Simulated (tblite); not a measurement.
**GFN1-xTB run of CH5InN2 (SMILES [H]/N=[C](/N)[InH2])**

Aim: the electronic atomisation energy of CH5InN2 at GFN1-xTB, from 5 runs. 

Program for the calculation: tblite 0.8.0.

19 further runs of the same task are left out: 19 set aside as unsound or not needed.

## 1. Starting point

The species is CH5InN2 (9 atoms), meant as a singlet with charge 0. As SMILES, `[H]/N=[C](/N)[InH2]`. The shape comes from GFN2-xTB, which is rough for such elements, and wasn't checked as a minimum. This is one conformer, not always the lowest.

Bond lengths: N1–C2 1.258 Å, C2–N3 1.359 Å, C2–In4 2.291 Å, N1–H5 1.015 Å, N3–H6 1.014 Å, N3–H7 1.010 Å, In4–H8 1.799 Å, In4–H9 1.789 Å. Angles: N1–C2–N3 120.3°, N1–C2–In4 128.3°, N3–C2–In4 111.3°, C2–N1–H5 116.9°, C2–N3–H6 116.5°, C2–N3–H7 117.7°, C2–In4–H8 118.6°, C2–In4–H9 125.3°, H6–N3–H7 116.3°, H8–In4–H9 115.6°.

## 2. Energy and gradient at GFN1-xTB

The input, start.xyz:

```xyz
9

N     -0.492480     1.353390    -1.141990
C      0.094770     0.508410    -0.417790
N      1.450280     0.418790    -0.430010
In    -0.822500    -0.947510     1.094430
H     -1.500160     1.423550    -1.040870
H      1.930390     0.920180    -1.168720
H      1.866280    -0.454420    -0.138670
H     -0.498220    -2.706030     0.900340
H     -2.028360    -0.516350     2.343280
```

The input, job.py:

```python
import json
import numpy as np
from tblite.interface import Calculator
from tblite.interface import symbols_to_numbers

symbols = list(map(str, np.loadtxt("start.xyz", skiprows=2, usecols=0, dtype=str, ndmin=1)))
numbers = np.array(symbols_to_numbers(symbols))
positions = np.loadtxt("start.xyz", skiprows=2, usecols=(1, 2, 3), ndmin=2) / 0.52917721

tb = Calculator("GFN1-xTB", numbers, positions, charge=0, uhf=0)
tb.set("verbosity", 0)
tb.set("accuracy", 0.1)
tb.add("spin-polarization", 1.0)
sp = tb.singlepoint()

print(f"Energy: {sp.get('energy') * 627.5095:.8f} kcal/mol")
eps = np.atleast_2d(sp.get("orbital-energies")) * 27.211386
occ = np.atleast_2d(sp.get("orbital-occupations"))
filled = occ.sum(axis=0) if eps.shape[0] == 1 else occ[0]
homo = np.nonzero(filled > 0.5)[0].max()
print(f"HOMO {eps[0, homo]:.4f} eV")
if homo + 1 < eps.shape[1]:
    print(f"LUMO {eps[0, homo + 1]:.4f} eV, gap {eps[0, homo + 1] - eps[0, homo]:.4f} eV")
mu = sp.get("dipole") * 2.541746
print(f"Dipole moment: {np.linalg.norm(mu):.4f} D, components " + " ".join(f"{c:.4f}" for c in mu))
q = sp.get("charges")
g = sp.get("gradient")
print("atom     charge      dE/dx        dE/dy        dE/dz   (Eh/bohr)")
for i, s in enumerate(symbols):
    print(f"{s:<2}{i + 1:<3} {q[i]:9.4f} {g[i, 0]:12.7f} {g[i, 1]:12.7f} {g[i, 2]:12.7f}")
print(f"gradient norm {np.linalg.norm(g):.6f} Eh/bohr")
out = {k: np.asarray(sp.get(k)).tolist() for k in ("energy", "gradient", "charges", "dipole", "orbital-energies", "orbital-occupations")}
out.update(symbols=symbols, positions=(positions * 0.529177210903).tolist())
json.dump(out, open("results.json", "w"))
```

On the command line:

```sh
python job.py
```

What it wrote:

```text
Energy: -7959.38830950 kcal/mol
HOMO -9.7667 eV
LUMO -5.7138 eV, gap 4.0529 eV
Dipole moment: 2.2440 D, components 1.1277 -1.7667 0.8015
atom     charge      dE/dx        dE/dy        dE/dz   (Eh/bohr)
N 1     -0.4939   -0.0025700   -0.0196962    0.0161213
C 2      0.2280    0.0191352    0.0251506   -0.0269644
N 3     -0.4265   -0.0223507   -0.0031659    0.0069230
In4      0.3397    0.0043571    0.0015321    0.0034195
H 5      0.1788    0.0011577    0.0041144   -0.0023408
H 6      0.2137    0.0028014    0.0037293   -0.0021522
H 7      0.1963    0.0012893   -0.0062025    0.0029153
H 8     -0.1259   -0.0003549   -0.0049733   -0.0007135
H 9     -0.1103   -0.0034649   -0.0004883    0.0027918
gradient norm 0.055812 Eh/bohr
```

Run time: 0.27 s. Hardware: 1 thread of Intel Xeon at 2.50GHz (Skylake/Cascade Lake), shared host.

## 3. The C atom: a single-point energy at GFN1-xTB

The input, start.xyz:

```xyz
1

C      0.000000     0.000000     0.000000
```

The input, xtb_job.py:

```python
import json
import numpy as np
from ase.io import read
from tblite.ase import TBLite
from ase.units import Debye

molecule = read("start.xyz")
start = molecule.get_positions()

molecule.calc = TBLite(
    method="GFN1-xTB",
    charge=0,
    multiplicity=3,
    accuracy=0.1,
    spin_polarization=1.0,
)
print(f"Energy: {molecule.get_potential_energy():.6f} eV")
print(f"Dipole: {np.linalg.norm(molecule.get_dipole_moment()) / Debye:.4f} D")
print("Charges:", np.round(molecule.get_charges(), 4))
json.dump(dict(energy=molecule.get_potential_energy(), forces=molecule.get_forces().tolist(), dipole=molecule.get_dipole_moment().tolist(), charges=molecule.get_charges().tolist(),
               symbols=molecule.get_chemical_symbols(), start=start.tolist(), final=molecule.positions.tolist()), open("results.json", "w"))
```

Run the same way, it converges to -1.78467 Eh (log not shown).

## 4. The H atom: a single-point energy at GFN1-xTB

The input, run.py:

```python
# GFN1-xTB single point
import json
import numpy as np
from tblite.interface import Calculator

symbols = ["H"]
numbers = np.array([1])
positions = np.array([
    [0.000000, 0.000000, 0.000000],
]) / 0.52917721  # angstrom to bohr

calculator = Calculator("GFN1-xTB", numbers, positions, charge=0, uhf=1)
calculator.set("verbosity", 0)
calculator.set("accuracy", 0.1)
calculator.add("spin-polarization", 1.0)
result = calculator.singlepoint()

print(f"Energy: {result.get('energy') * 627.5095:.8f} kcal/mol")
eps = np.atleast_2d(result.get("orbital-energies")) * 27.211386
occ = np.atleast_2d(result.get("orbital-occupations"))
filled = occ.sum(axis=0) if eps.shape[0] == 1 else occ[0]
homo = np.nonzero(filled > 0.5)[0].max()
print(f"HOMO {eps[0, homo]:.4f} eV")
if homo + 1 < eps.shape[1]:
    print(f"LUMO {eps[0, homo + 1]:.4f} eV, gap {eps[0, homo + 1] - eps[0, homo]:.4f} eV")
mu = result.get("dipole") * 2.541746
print(f"dipole: {np.linalg.norm(mu):.4f} D, components " + " ".join(f"{c:.4f}" for c in mu))
q = result.get("charges")
print("Charges:", " ".join(f"{s}{i + 1}={c:+.4f}" for i, (s, c) in enumerate(zip(symbols, q))))
out = {k: np.asarray(result.get(k)).tolist() for k in ("energy", "gradient", "charges", "dipole", "orbital-energies", "orbital-occupations")}
out.update(symbols=symbols, positions=(positions * 0.529177210903).tolist())
json.dump(out, open("results.json", "w"))
```

On the command line:

```sh
python run.py
```

What it wrote:

```text
Energy: -274.37349277 kcal/mol
HOMO -12.8725 eV
LUMO -4.1209 eV, gap 8.7516 eV
dipole: 0.0000 D, components 0.0000 0.0000 0.0000
Charges: H1=+0.0000
```

It took 0.39 s on 1 thread of Intel Xeon at 2.50GHz (Skylake/Cascade Lake), shared host.

## 5. The In atom: the energy at GFN1-xTB

The input, input.xyz:

```xyz
1

In     0.000000     0.000000     0.000000
```

The input, run.py:

```python
import json
import numpy as np
from ase.io import read
from tblite.ase import TBLite
from ase.units import kJ, mol as mol_
from ase.units import Debye

molecule = read("input.xyz")
start = molecule.get_positions()

molecule.calc = TBLite(
    method="GFN1-xTB",
    multiplicity=2,
    accuracy=0.1,
    spin_polarization=1.0,
)
print(f"Energy: {molecule.get_potential_energy() / (kJ / mol_):.6f} kJ/mol")
print(f"Dipole: {np.linalg.norm(molecule.get_dipole_moment()) / Debye:.4f} D")
print("Charges:", np.round(molecule.get_charges(), 4))
json.dump(dict(energy=molecule.get_potential_energy(), forces=molecule.get_forces().tolist(), dipole=molecule.get_dipole_moment().tolist(), charges=molecule.get_charges().tolist(),
               symbols=molecule.get_chemical_symbols(), start=start.tolist(), final=molecule.positions.tolist()), open("results.json", "w"))
```

Run the same way, it converges to -1.38303 Eh (log not shown).

## 6. The N atom: a single-point energy at GFN1-xTB

The input, calc.py:

```python
import json
import numpy as np
from ase import Atoms
from ase.units import Bohr
from tblite.ase import TBLite
from ase.units import kcal, mol as mol_
from ase.units import Debye

molecule = Atoms(["N"], positions=Bohr * np.array([
    [0.000000, 0.000000, 0.000000],
]))
start = molecule.get_positions()

molecule.calc = TBLite(
    method="GFN1-xTB",
    multiplicity=4,
    accuracy=0.1,
    spin_polarization=1.0,
    verbosity=0,
)
print(f"Energy: {molecule.get_potential_energy() / (kcal / mol_):.6f} kcal/mol")
print(f"Dipole: {np.linalg.norm(molecule.get_dipole_moment()) / Debye:.4f} D")
print("Charges:", np.round(molecule.get_charges(), 4))
json.dump(dict(energy=molecule.get_potential_energy(), forces=molecule.get_forces().tolist(), dipole=molecule.get_dipole_moment().tolist(), charges=molecule.get_charges().tolist(),
               symbols=molecule.get_chemical_symbols(), start=start.tolist(), final=molecule.positions.tolist()), open("results.json", "w"))
```

On the command line:

```sh
python calc.py
```

What it wrote:

```text
Energy: -1888.667295 kcal/mol
Dipole: 0.0000 D
Charges: [0.]
```

It took 0.49 s on 1 thread of Intel Xeon at 2.50GHz (Skylake/Cascade Lake), shared host.

## 7. Results

At GFN1-xTB:

| quantity | value |
| --- | --- |
| molecule: total energy | -12.68409 Eh |
| molecule: dipole moment | 2.24 D |
| molecule: HOMO energy | -9.77 eV |
| molecule: LUMO energy | -5.71 eV |
| molecule: HOMO–LUMO gap | 4.05 eV |
| molecule: largest force on an atom | 2.136 eV/Å |
| C atom: total energy | -1.78467 Eh |
| C atom: dipole moment | 0.00 D |
| C atom: largest force on an atom | 0.000 eV/Å |
| H atom: total energy | -0.43724 Eh |
| H atom: dipole moment | 0.00 D |
| H atom: HOMO energy (as the program lists it) | -12.87 eV |
| H atom: largest force on an atom | 0.000 eV/Å |
| In atom: total energy | -1.38303 Eh |
| In atom: dipole moment | 0.00 D |
| In atom: largest force on an atom | 0.000 eV/Å |
| N atom: total energy | -3.00978 Eh |
| N atom: dipole moment | 0.00 D |
| N atom: largest force on an atom | 0.000 eV/Å |
| electronic atomisation energy | 35.664 eV |

What this shows: Taking the molecule apart into free atoms costs 35.66 eV (3441 kJ/mol), before zero-point energy and without spin-orbit coupling. The largest force (molecule) is 2.14 eV/Å: the shape isn't a stationary point for this species at this level. Tight-binding and semi-empirical models aren't fitted to free atoms, so this value can be far from the true one.
